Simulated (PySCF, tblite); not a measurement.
# C5H15PSi2: geometry, infrared bands and NMR shifts

Wanted: the infrared bands and NMR shifts of C5H15PSi2 (`C[C@H]1C[C@H]([SiH2]P[SiH3])C1`), by calculation.

Computed with tblite 0.8.0 and PySCF 2.14.0, with density-fitted response routines of our own, on a single molecule in the gas phase. Atoms count from 0, in the outputs and in this text.

**1. The molecule as given**

23 atoms, charge 0, multiplicity 1; geometry from: force field or distance geometry start.

Bonds of the start (Å): C0–C1 1.49, C1–C2 1.53, C2–C3 1.50, C3–Si4 1.85, Si4–P5 2.18, P5–Si6 2.20, C3–C7 1.49, C7–C1 1.50, C0–H8 1.12, C0–H9 1.11, C0–H10 1.11, C1–H11 1.10, C2–H12 1.13, C2–H13 1.09, C3–H14 1.12, Si4–H15 1.47, Si4–H16 1.48, P5–H17 1.45, Si6–H18 1.48, Si6–H19 1.49, Si6–H20 1.46, C7–H21 1.12, C7–H22 1.10.

**2. Relaxing the molecule with GFN2-xTB**

The job: settings as JSON, then the geometry in Å.

```
{"job": {"kind": "relax", "xc": "GFN2-xTB", "basis": "xTB"}, "charge": 0, "multiplicity": 1}
C     -2.825600     1.284000     0.193300
C     -1.537400     0.645600    -0.215200
C     -0.986400    -0.195100     0.933000
C     -0.700100    -1.269500    -0.074700
Si     1.023100    -1.331100    -0.741600
P      2.554000    -0.701300     0.677800
Si     3.655600     1.102100     0.071300
C     -1.636800    -0.607000    -1.029900
H     -3.689400     0.941900    -0.427800
H     -3.059900     1.023800     1.245600
H     -2.813100     2.389300     0.107700
H     -0.834900     1.404000    -0.603600
H     -1.792700    -0.543400     1.647100
H     -0.128900     0.235300     1.459900
H     -1.098500    -2.260200     0.261700
H      1.099200    -0.615600    -2.028000
H      1.297300    -2.746300    -1.067200
H      3.501000    -1.781200     0.881500
H      4.932300     0.792000    -0.599500
H      4.011100     1.866100     1.299500
H      2.860500     1.945900    -0.815600
H     -1.203500    -0.481400    -2.051100
H     -2.631600    -1.070800    -1.037000
```

Command:

```sh
> OMP_NUM_THREADS=1 python probes_run.py task.json out
```

The driver reads the jobs from task.json and runs them one after another.

Output:

```text
step      E/eV     max force
  0    -660.96330    2.357
  1    -661.26282    1.166
  2    -661.37629    0.846
  3    -661.47288    0.927
  4    -661.55395    0.764
  5    -661.60428    0.407
  6    -661.63114    0.328
  7    -661.65468    0.350
  8    -661.67155    0.311
  9    -661.68838    0.265
 10    -661.70008    0.207
 11    -661.70938    0.208
 12    -661.71888    0.217
 13    -661.72764    0.198
 14    -661.73432    0.197
 15    -661.73976    0.155
 16    -661.74446    0.155
 17    -661.74797    0.106
 18    -661.75014    0.098
 19    -661.75154    0.076
 20    -661.75289    0.091
 21    -661.75444    0.085
 22    -661.75588    0.087
 23    -661.75695    0.060
 24    -661.75777    0.068
 25    -661.75865    0.067
 26    -661.75971    0.076
 27    -661.76083    0.073
 28    -661.76185    0.068
 29    -661.76272    0.066
 30    -661.76353    0.060
 31    -661.76441    0.074
 32    -661.76547    0.063
 33    -661.76683    0.092
 34    -661.76862    0.110
 35    -661.77078    0.151
 36    -661.77322    0.169
 37    -661.77587    0.144
 38    -661.77858    0.114
 39    -661.78123    0.105
 40    -661.78365    0.111
 41    -661.78592    0.138
 42    -661.78847    0.148
 43    -661.79181    0.153
 44    -661.79594    0.158
 45    -661.80032    0.158
 46    -661.80445    0.134
 47    -661.80812    0.143
 48    -661.80999    0.169
 49    -661.81225    0.295
 50    -661.81731    0.137
 51    -661.82172    0.091
 52    -661.83262    0.179
 53    -661.83877    0.217
 54    -661.84396    0.158
 55    -661.84703    0.108
 56    -661.84927    0.093
 57    -661.85117    0.148
 58    -661.85517    0.205
 59    -661.85957    0.193
 60    -661.86446    0.122
 61    -661.86795    0.146
 62    -661.87007    0.139
 63    -661.87192    0.146
 64    -661.87395    0.100
 65    -661.87687    0.071
 66    -661.87777    0.094
 67    -661.87888    0.072
 68    -661.87991    0.085
 69    -661.88085    0.065
 70    -661.88158    0.059
 71    -661.88212    0.047
 72    -661.88257    0.050
 73    -661.88305    0.053
 74    -661.88364    0.056
 75    -661.88432    0.057
 76    -661.88498    0.058
 77    -661.88547    0.057
 78    -661.88580    0.036
 79    -661.88610    0.043
 80    -661.88644    0.043
 81    -661.88678    0.051
 82    -661.88704    0.041
 83    -661.88718    0.020
 84    -661.88727    0.020
 85    -661.88735    0.026
 86    -661.88745    0.029
 87    -661.88756    0.023
 88    -661.88768    0.023
 89    -661.88779    0.025
 90    -661.88789    0.023
 91    -661.88799    0.022
 92    -661.88812    0.028
 93    -661.88833    0.042
 94    -661.88866    0.057
 95    -661.88909    0.059
 96    -661.88955    0.046
 97    -661.88997    0.036
 98    -661.89037    0.051
 99    -661.89089    0.065
100    -661.89156    0.069
101    -661.89232    0.066
102    -661.89330    0.069
103    -661.89480    0.091
104    -661.89542    0.189
105    -661.89722    0.099
106    -661.89826    0.057
107    -661.89892    0.041
108    -661.89950    0.050
109    -661.90018    0.067
110    -661.90103    0.060
111    -661.90170    0.043
112    -661.90200    0.036
113    -661.90217    0.039
114    -661.90238    0.043
115    -661.90267    0.030
116    -661.90293    0.029
117    -661.90306    0.028
118    -661.90322    0.026
119    -661.90333    0.021
120    -661.90346    0.024
121    -661.90358    0.023
122    -661.90370    0.020
123    -661.90383    0.021
124    -661.90395    0.026
125    -661.90407    0.027
126    -661.90422    0.027
127    -661.90443    0.041
128    -661.90473    0.046
129    -661.90508    0.041
130    -661.90538    0.039
131    -661.90561    0.039
132    -661.90584    0.038
133    -661.90612    0.046
134    -661.90639    0.049
135    -661.90681    0.040
136    -661.90733    0.043
137    -661.90778    0.055
138    -661.90821    0.060
139    -661.90877    0.068
140    -661.90932    0.053
141    -661.90989    0.063
142    -661.91055    0.068
143    -661.91114    0.076
144    -661.90916    0.198
145    -661.91189    0.039
146    -661.91217    0.034
147    -661.91272    0.055
148    -661.91295    0.032
149    -661.91325    0.030
150    -661.91364    0.040
151    -661.91394    0.038
152    -661.91414    0.032
153    -661.91444    0.037
154    -661.91466    0.028
155    -661.91486    0.031
156    -661.91504    0.033
157    -661.91527    0.038
158    -661.91558    0.047
159    -661.91601    0.059
160    -661.91649    0.049
161    -661.91682    0.041
162    -661.91698    0.037
163    -661.91706    0.033
164    -661.91718    0.024
165    -661.91738    0.025
166    -661.91760    0.025
167    -661.91785    0.042
168    -661.91808    0.051
169    -661.91828    0.049
170    -661.91862    0.043
171    -661.91896    0.043
172    -661.91939    0.044
173    -661.91974    0.039
174    -661.91996    0.023
175    -661.92008    0.020
176    -661.92018    0.028
177    -661.92026    0.028
178    -661.92035    0.019
179    -661.92045    0.019
180    -661.92049    0.017
181    -661.92053    0.013
182    -661.92056    0.008
```

Along the way: (not every step is listed)

```csv
step,energy from step 0 (eV),largest force (eV/Å)
0,0.0000,2.3571
1,-0.2995,1.1662
2,-0.4130,0.8457
3,-0.5096,0.9275
4,-0.5906,0.7645
5,-0.6410,0.4075
6,-0.6678,0.3276
7,-0.6914,0.3502
8,-0.7083,0.3110
24,-0.7945,0.0682
40,-0.8203,0.1111
56,-0.8860,0.0933
72,-0.9193,0.0501
88,-0.9244,0.0228
104,-0.9321,0.1895
120,-0.9402,0.0237
136,-0.9440,0.0432
152,-0.9508,0.0317
168,-0.9548,0.0507
177,-0.9570,0.0284
178,-0.9570,0.0194
179,-0.9571,0.0188
180,-0.9572,0.0175
181,-0.9572,0.0132
182,-0.9573,0.0085
```

Distances of close pairs at the start and the end, largest changes first:

| bond | before (Å) | after (Å) | change (Å) |
| --- | --- | --- | --- |
| P5–H17 | 1.451 | 1.378 | -0.072 |
| Si4–P5 | 2.181 | 2.238 | +0.057 |
| C3–Si4 | 1.849 | 1.899 | +0.051 |
| C3–C7 | 1.493 | 1.538 | +0.045 |
| C2–H12 | 1.132 | 1.090 | -0.042 |
| C1–C7 | 1.498 | 1.537 | +0.039 |
| C2–C3 | 1.501 | 1.539 | +0.038 |
| P5–Si6 | 2.199 | 2.228 | +0.030 |

The end geometry stands in the next job.

**3. Vibrational analysis with GFN2-xTB**

The job: settings as JSON, then the geometry in Å.

```
{"job": {"kind": "ir", "xc": "GFN2-xTB", "basis": "xTB"}, "charge": 0, "multiplicity": 1}
C     -2.784828     1.394847    -0.051551
C     -1.509843     0.622900    -0.335552
C     -0.775375     0.005630     0.864907
C     -0.587912    -1.288285     0.053874
Si     1.141421    -1.485910    -0.706680
P      2.626545    -0.995543     0.893660
Si     3.294002     1.061891     0.358430
C     -1.656648    -0.786052    -0.932012
H     -3.286338     1.655828    -0.981533
H     -3.466653     0.797289     0.550289
H     -2.562442     2.312291     0.490065
H     -0.833304     1.234680    -0.937230
H     -1.435180    -0.130089     1.721545
H      0.132646     0.508952     1.201533
H     -0.865967    -2.196091     0.592754
H      1.282839    -0.625955    -1.893400
H      1.358273    -2.871205    -1.139844
H      3.676915    -1.625893     0.261566
H      3.416822     1.278606    -1.086469
H      4.596295     1.262084     0.991670
H      2.310636     2.001768     0.897274
H     -1.436940    -0.893259    -1.992221
H     -2.639716    -1.211500    -0.733639
```

Output:

```text
mode    cm-1     km/mol
  1     -11.6      0.06
  2      33.0      0.91
  3      69.5      0.24
  4      86.3      0.10
  5     100.0      1.08
  6     121.7      0.10
  7     203.5      0.07
  8     219.9      0.75
  9     252.0      1.80
 10     358.4      1.73
 11     408.4     20.69
 12     441.8      0.89
 13     461.4     43.30
 14     476.7     24.33
 15     503.6     34.92
 16     527.4     71.31
 17     563.9      5.33
 18     633.7     89.81
 19     662.2     70.06
 20     679.7     55.53
 21     703.9    314.57
 22     747.3    298.61
 23     765.0    190.08
 24     776.8    198.91
 25     788.6    133.79
 26     793.4    240.13
 27     853.4      0.86
 28     908.7      5.79
 29     951.7      5.40
 30     961.0      2.24
 31    1003.7      1.03
 32    1026.8      3.69
 33    1056.4     12.51
 34    1073.4      2.45
 35    1137.6      2.70
 36    1162.3      9.17
 37    1201.2      1.02
 38    1205.9      0.74
 39    1238.1      0.89
 40    1248.6      2.44
 41    1257.6      2.52
 42    1265.0      1.23
 43    1339.7      7.57
 44    1410.1      2.41
 45    1482.2      0.62
 46    1492.9      1.27
 47    1500.5      1.64
 48    1502.0      1.41
 49    2165.9    191.01
 50    2215.9    240.50
 51    2225.5    237.63
 52    2254.5    133.05
 53    2268.4    265.16
 54    2347.2    165.23
 55    2946.6     45.67
 56    2949.1      6.68
 57    2963.5     76.75
 58    2991.1     20.09
 59    2995.7     72.19
 60    3006.3     44.58
 61    3025.0     45.18
 62    3026.4     51.82
 63    3031.9     33.08
```

Which atoms move in the most intense modes:

```
cm⁻¹  km/mol                                   atoms
 704   314.6            Si4 24 %, H16 15 %, H15 14 %
 747   298.6            H17 34 %, H18 21 %, H19 17 %
 777   198.9  H17 37 %, H19 19 %, H20 18 %, H18 13 %
 793   240.1            H15 37 %, H16 35 %, H17 11 %
2166   191.0                                H15 94 %
2216   240.5                                H16 93 %
2226   237.6                                H18 93 %
2268   265.2                                H19 91 %
```

**4. Shielding tensors: PBE0/pcSseg-1**

The job, as its differences from that of step 3:

```diff
@@ -1,2 +1,2 @@
-{"job": {"kind": "ir", "xc": "GFN2-xTB", "basis": "xTB"}, "charge": 0, "multiplicity": 1}
+{"job": {"kind": "nmr", "xc": "PBE0", "basis": "pcSseg-1"}, "charge": 0, "multiplicity": 1}
 C     -2.784828     1.394847    -0.051551
```

Method: GIAO PBE0/pcSseg-1 NMR shielding, non-relativistic, gas phase.

Output:

```text
coarse grid: 19608 points
cycle   1  E = -1119.1030131601  dE =  6.091e-01  |g| = 4.112e-01  |ddm| = 4.229e+00
cycle   2  E = -1119.0873158670  dE =  1.570e-02  |g| = 4.863e-01  |ddm| = 9.030e-01
cycle   3  E = -1119.1496949733  dE = -6.238e-02  |g| = 5.345e-02  |ddm| = 5.386e-01
cycle   4  E = -1119.1502320203  dE = -5.370e-04  |g| = 2.361e-02  |ddm| = 7.498e-02
cycle   5  E = -1119.1503644305  dE = -1.324e-04  |g| = 4.779e-03  |ddm| = 2.700e-02
cycle   6  E = -1119.1503697441  dE = -5.314e-06  |g| = 1.073e-03  |ddm| = 6.418e-03
final grid: 172400 points
cycle   7  E = -1119.1982474049  dE = -4.611e-05  |g| = 9.173e-03  |ddm| = 4.012e-02
cycle   8  E = -1119.1982329593  dE =  1.445e-05  |g| = 1.185e-02  |ddm| = 2.075e-02
cycle   9  E = -1119.1982693752  dE = -3.642e-05  |g| = 7.270e-04  |ddm| = 1.214e-02
cycle  10  E = -1119.1982694838  dE = -1.086e-07  |g| = 2.274e-04  |ddm| = 8.430e-04
cycle  11  E = -1119.1982694961  dE = -1.223e-08  |g| = 4.793e-05  |ddm| = 2.365e-04
cycle  12  E = -1119.1982694966  dE = -5.066e-10  |g| = 1.745e-05  |ddm| = 7.841e-05
converged SCF energy = -1119.1982694966

GIAO shielding tensors (ppm)
atom      isotropic    diamagn.    paramagn.     s11        s22        s33       span
  0 C      162.121     244.518     -82.397    145.746    153.851    186.768     41.022
  1 C      157.315     250.215     -92.900    142.628    162.026    167.292     24.665
  2 C      153.498     248.919     -95.421    139.983    144.738    175.772     35.789
  3 C      174.520     254.825     -80.305    163.486    173.796    186.276     22.790
  4 Si     373.285     881.309    -508.024    308.602    375.878    435.375    126.773
  5 P      659.235     969.213    -309.978    603.480    620.157    754.067    150.587
  6 Si     421.848     879.961    -458.113    377.168    423.661    464.715     87.547
  7 C      154.052     252.313     -98.261    140.457    148.340    173.360     32.903
  8 H       30.509      27.976       2.532     26.004     27.759     37.763     11.759
  9 H       30.823      29.844       0.979     26.921     29.684     35.864      8.942
 10 H       30.487      28.868       1.619     25.809     28.208     37.444     11.635
 11 H       29.375      33.656      -4.281     24.822     31.184     32.119      7.297
 12 H       29.760      33.379      -3.620     26.679     28.489     34.111      7.432
 13 H       29.883      33.985      -4.103     24.523     29.916     35.209     10.686
 14 H       30.007      32.746      -2.740     24.913     28.772     36.335     11.423
 15 H       27.189      31.135      -3.946     23.806     26.663     31.098      7.292
 16 H       27.072      30.274      -3.202     22.866     25.595     32.754      9.888
 17 H       31.456      30.079       1.377     25.002     27.567     41.798     16.796
 18 H       27.453      29.299      -1.845     23.827     25.619     32.915      9.088
 19 H       27.384      28.535      -1.152     23.374     24.752     34.025     10.651
 20 H       27.655      29.900      -2.245     23.840     26.740     32.385      8.544
 21 H       29.870      32.231      -2.361     25.503     28.696     35.412      9.909
 22 H       29.837      32.807      -2.970     26.673     28.230     34.607      7.934
```

It took 92 s on 1 thread of Arm Neoverse N1, shared host; peak memory 1.1 GiB.

Shifts follow as δ = σ(reference) − σ, with reference shieldings (ppm) from runs at the same level and on the same kind of geometry: ¹H TMS 31.72, ¹³C TMS 186.9, ²⁹Si TMS 349.2, ³¹P H3PO4 318.4. The references are single molecules in the gas phase, so shifts against H2O, NH3, PH3, H3PO4 or CFCl3 are not on the usual liquid scales and can be off by tens of ppm. Atoms listed in one row are averaged.

```csv
atoms,environment,σ (ppm),δ (ppm),δ scaled to CDCl3
"C2, C7",sp3 CH2 in a ring,153.8,33.2,30.4
C1,sp3 CH in a ring,157.3,29.6,27.0
C0,methyl carbon,162.1,24.8,22.3
C3,sp3 CH bonded to Si,174.5,12.4,10.2
"H15, H16","hydrogen on a silicon bonded to C, P",27.13,4.59,–
"H18, H19, H20",hydrogen on a silicon bonded to P,27.50,4.22,–
H11,hydrogen on an sp3 CH in a ring,29.37,2.34,2.31
"H12, H22",hydrogen on an sp3 CH2 in a ring,29.80,1.92,1.91
"H13, H21",hydrogen on an sp3 CH2 in a ring,29.88,1.84,1.84
H14,hydrogen on an sp3 CH bonded to Si,30.01,1.71,1.72
"H8, H9, H10",hydrogen on a methyl carbon,30.61,1.11,1.15
H17,hydrogen on a phosphorus bonded to 2 Si,31.46,0.26,–
Si4,"silicon bonded to C, P, 2 H",373.3,-24.1,–
Si6,"silicon bonded to P, 3 H",421.8,-72.7,–
P5,"phosphorus bonded to 2 Si, H",659.2,-340.9,–
```

The scaled column applies a straight-line fit of computed shieldings to shifts measured in CDCl3 (root-mean-square error 0.16 ppm for H, 1.9 ppm for C).

Charges from the same density, by scheme (e):

| atoms | Mulliken | IAO | Hirshfeld | ESP fit |
| --- | --- | --- | --- | --- |
| C0 | -0.18 | -0.42 | -0.12 | -0.60 |
| C1 | -0.40 | -0.10 | -0.02 | 0.52 |
| C2, C7 | -0.09 | -0.26 | -0.07 | -0.44 |
| C3 | -0.55 | -0.38 | -0.11 | 0.11 |
| Si4 | 0.49 | 0.57 | 0.28 | 0.29 |
| P5 | -0.41 | -0.24 | -0.07 | -0.46 |
| Si6 | 0.33 | 0.43 | 0.26 | 0.36 |

Mayer bond orders: C0–C1 1.05, C1–C2 0.98, C2–C3 1.02, C3–Si4 0.87, Si4–P5 0.96, P5–Si6 0.95, C3–C7 1.01, C7–C1 0.98.

Ring of atoms C1, C2, C3, C7: NICS(0) -1.1, NICS(1) -0.9, NICS(1)zz 3.1 ppm (means of both faces).

**5. Outcome**

| quantity | value |
| --- | --- |
| strongest single infrared mode (GFN2-xTB) | 704 cm⁻¹, 315 km/mol |
| zero-point energy (GFN2-xTB) | 111.6 kcal/mol |
| ¹³C shifts against TMS (PBE0/pcSseg-1, means over atoms taken as alike) | 33.2, 29.6, 24.8, 12.4 ppm |
| ¹H shifts against TMS (PBE0/pcSseg-1, means over atoms taken as alike) | 4.59, 4.22, 2.34, 1.92, 1.84, 1.71, 1.11, 0.26 ppm |
| ²⁹Si shifts against TMS (PBE0/pcSseg-1) | -24.1, -72.7 ppm |
| ³¹P shifts against H3PO4 (PBE0/pcSseg-1) | -340.9 ppm |

**Reading.** Over 182 steps the energy fell by 0.957 eV; of the close pairs, P5–H17 changed most, 1.451 to 1.378 Å. The lowest mode is slightly imaginary (12i cm⁻¹), a soft motion within the noise of the Hessian, so the minimum is not strictly shown. The strongest single mode, at 704 cm⁻¹, has its largest shares on Si4, H16 and H15 (the list is cut at 3 atoms). Unscaled tight-binding wavenumbers are off by several per cent, some by more. Its intensities can rank the bands wrongly. At PBE0/pcSseg-1: The largest span, 151 ppm, is at P5, where the paramagnetic term is -310 ppm.
